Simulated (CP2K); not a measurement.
# PM3 run of CH5BFN (SMILES CB(N)F)

Aim: the vertical singlet–triplet gap of CH5BFN at PM3, from 2 runs. 

The results are computed with CP2K 2026.2.

4 further runs of the same task are left out: 3 that didn't finish, 1 set aside as unsound or not needed. Runs told in other sessions of the task aren't counted.

## Step 1: The molecule

CH5BFN has 9 atoms, charge 0, and is taken as a singlet. As SMILES, `CB(N)F`. Geometry: relaxed at PBE0-D4/def2-TZVP.

Bond lengths: C1–B2 1.566 Å, B2–N3 1.396 Å, B2–F4 1.347 Å, C1–H5 1.094 Å, C1–H6 1.091 Å, C1–H7 1.094 Å, N3–H8 1.006 Å, N3–H9 1.003 Å. Some angles: C1–B2–N3 124.5°, C1–B2–F4 118.6°, N3–B2–F4 116.9°, B2–C1–H5 110.2°, B2–C1–H6 113.8°, B2–C1–H7 110.2°, B2–N3–H8 122.4°, B2–N3–H9 123.0°, H5–C1–H6 108.1°, H5–C1–H7 106.2°.

## Step 2: The energy at PM3

molecule.xyz

```xyz
9

C     -0.428400     0.964700    -0.539000
B      0.098200    -0.482300    -0.251400
N      0.546200    -0.928100     0.993800
F      0.128500    -1.370900    -1.263800
H      0.176600     1.438400    -1.318100
H     -0.424000     1.616300     0.336600
H     -1.450400     0.924300    -0.928000
H      0.878700    -1.865200     1.143700
H      0.563100    -0.343500     1.809000
```

calc.inp

```
&GLOBAL
  PROJECT_NAME calc
  RUN_TYPE ENERGY
  PRINT_LEVEL MEDIUM
&END GLOBAL

&FORCE_EVAL
  METHOD Quickstep
  &DFT
    CHARGE 0
    MULTIPLICITY 1
    ! Quickstep
    &QS
      METHOD PM3
      EPS_DEFAULT 1.0E-10
      &SE
        &COULOMB
          CUTOFF [angstrom] 50
          RC_RANGE [angstrom] 0
        &END COULOMB
        &EXCHANGE
          CUTOFF [angstrom] 50
          RC_RANGE [angstrom] 0
        &END EXCHANGE
      &END SE
    &END QS
    ! no periodic images
    &POISSON
      PERIODIC NONE
      POISSON_SOLVER ANALYTIC
    &END POISSON
    &SCF
      SCF_GUESS ATOMIC
      EPS_SCF 1.0E-07
      MAX_SCF 30
      &OT ON
        MINIMIZER DIIS
        PRECONDITIONER FULL_SINGLE_INVERSE
      &END OT
      &OUTER_SCF
        EPS_SCF 1.0E-07
        MAX_SCF 5
      &END OUTER_SCF
    &END SCF
    ! extra output
    &PRINT
      &MOMENTS
        PERIODIC F
        REFERENCE COM
        MAX_MOMENT 1
      &END MOMENTS
      &MO_CUBES
        NLUMO 5
        NHOMO -1
        WRITE_CUBE F
      &END MO_CUBES
      &HIRSHFELD OFF
      &END HIRSHFELD
    &END PRINT
  &END DFT
  ! atoms, cell and kinds
  &SUBSYS
    &CELL
      ABC [angstrom] 14.3 15.5 15.1
      PERIODIC NONE
    &END CELL
    &TOPOLOGY
      COORD_FILE_NAME molecule.xyz
      COORD_FILE_FORMAT XYZ
      &CENTER_COORDINATES
      &END CENTER_COORDINATES
    &END TOPOLOGY
  &END SUBSYS
&END FORCE_EVAL
```

Started as:

```sh
$ OMP_NUM_THREADS=1 cp2k.psmp calc.inp > calc.out
```

Log:

```text
CP2K| version string:                                       CP2K version 2026.2
[...]
 GLOBAL| Method name                                                        CP2K
[...]
 GLOBAL| Run type                                                         ENERGY
[...]
                             - Atoms:                                          9
[...]
                             - Spherical basis functions:                     21
[...]
 Number of electrons:                                                         24
[...]
     1 OT DIIS     0.80E-01    0.0     0.38638775       -27.2614462963 -2.73E+01
[...]
    15 OT DIIS     0.80E-01    0.0     0.00000005       -31.5796465110 -1.30E-12
  *** SCF run converged in    15 steps ***
  Core-core repulsion energy [eV]:                           1409.47828151806425
  Core Hamiltonian energy [eV]:                             -1409.20698830041556
  Two-electron integral energy [eV]:                        -1719.19435296467623
  Electronic energy [eV]:                                   -2268.80416478275401
  Total energy [eV]:                                         -859.32588326468954
  Atomic reference energy [eV]:                               854.14837232075308
  Heat of formation [kcal/mol]:                              -119.39624823256973
[...]
 SE_DIPOLE| Moment [Debye]         -0.54484382      -0.20467243      -2.46625755
 SE_DIPOLE| Derivative [a.u.]       0.00000000       0.00000000       0.00000000
 *** WARNING in qs_scf_post_se.F:140 :: Printing of MO cube files not ***
 *** implemented for Semi-Empirical method.                           ***
 ENERGY| Total FORCE_EVAL ( QS ) energy [hartree]            -31.579646510981984
[...]
```

Run time: 1.5 s. Hardware: 1 thread of Intel Xeon Platinum 8259CL at 2.50GHz (Skylake/Cascade Lake), shared host; peak memory 0.19 GiB.

## Step 3: The triplet at the same level

molecule.xyz is that of step 2.

gas.inp

```
&GLOBAL
  PROJECT_NAME gas
  RUN_TYPE ENERGY
  PRINT_LEVEL MEDIUM
&END
&FORCE_EVAL
  METHOD Quickstep
  &DFT
    MULTIPLICITY 3
    SPIN_POLARIZED T
    ! Quickstep
    &QS
      METHOD PM3
      EPS_DEFAULT 1.0E-10
      &SE
        &COULOMB
          CUTOFF [angstrom] 50
          RC_RANGE [angstrom] 0
        &END
        &EXCHANGE
          CUTOFF [angstrom] 50
          RC_RANGE [angstrom] 0
        &END
      &END
    &END
    &POISSON
      PERIODIC NONE
      POISSON_SOLVER ANALYTIC
    &END
    ! self-consistent field
    &SCF
      SCF_GUESS ATOMIC
      EPS_SCF 1.0E-07
      MAX_SCF 40
      &OT
        MINIMIZER CG
        PRECONDITIONER FULL_SINGLE_INVERSE
        LINESEARCH 3PNT
      &END
      &OUTER_SCF
        EPS_SCF 1.0E-07
        MAX_SCF 10
      &END
    &END
    ! extra output
    &PRINT
      &MOMENTS
        PERIODIC F
        REFERENCE COM
        MAX_MOMENT 1
      &END
      &MO_CUBES
        NLUMO 5
        NHOMO -1
        WRITE_CUBE F
      &END
      &HIRSHFELD OFF
      &END
    &END
  &END
  ! atoms, cell and kinds
  &SUBSYS
    ! box in angstrom
    &CELL
      ABC 14.3 15.5 15.1
      PERIODIC NONE
    &END
    &TOPOLOGY
      COORD_FILE_NAME molecule.xyz
      COORD_FILE_FORMAT XYZ
      &CENTER_COORDINATES
      &END
    &END
  &END
&END
```

Started as:

```sh
$ OMP_NUM_THREADS=1 cp2k.psmp -i gas.inp > gas.out 2>&1
```

Log:

```text
CP2K| version string:                                       CP2K version 2026.2
[...]
 GLOBAL| Method name                                                        CP2K
[...]
 GLOBAL| Run type                                                         ENERGY
[...]
                             - Atoms:                                          9
[...]
                             - Spherical basis functions:                     21
[...]
 Number of electrons:                                                         13
[...]
     1 OT CG       0.64E-01    0.0     0.18815774       -27.0892980994 -2.71E+01
[...]
    30 OT CG       0.57E+00    0.0     0.00000009       -31.4635611752 -3.05E-12
  *** SCF run converged in    30 steps ***
  Core-core repulsion energy [eV]:                           1409.47828151806425
  Core Hamiltonian energy [eV]:                             -1386.82094754123659
  Two-electron integral energy [eV]:                        -1757.64874922120975
  Electronic energy [eV]:                                   -2265.64532215184136
  Total energy [eV]:                                         -856.16704063377733
  Atomic reference energy [eV]:                               854.14837232075308
  Heat of formation [kcal/mol]:                               -46.55160087750864
[...]
 SE_DIPOLE| Moment [Debye]         -1.70408317       1.07783067      -5.52195964
 SE_DIPOLE| Derivative [a.u.]       0.00000000       0.00000000       0.00000000
 *** WARNING in qs_scf_post_se.F:140 :: Printing of MO cube files not ***
 *** implemented for Semi-Empirical method.                           ***
 ENERGY| Total FORCE_EVAL ( QS ) energy [hartree]            -31.463561175242944
[...]
```

It took 4.5 s on 1 thread of Intel Xeon Platinum 8259CL at 2.50GHz (Skylake/Cascade Lake), shared host; peak memory 0.19 GiB.

## Step 4: Summary of results

Level: PM3.

```
                                        quantity            value
                           singlet: total energy     -31.57965 Eh
                          singlet: dipole moment           2.53 D
                      singlet: heat of formation  -119.4 kcal/mol
                           triplet: total energy     -31.46356 Eh
                          triplet: dipole moment           5.88 D
                      triplet: heat of formation   -46.6 kcal/mol
vertical energy of the triplet above the singlet         3.159 eV
```

In words: At this shape the triplet lies 3.16 eV (73 kcal/mol) above the singlet.
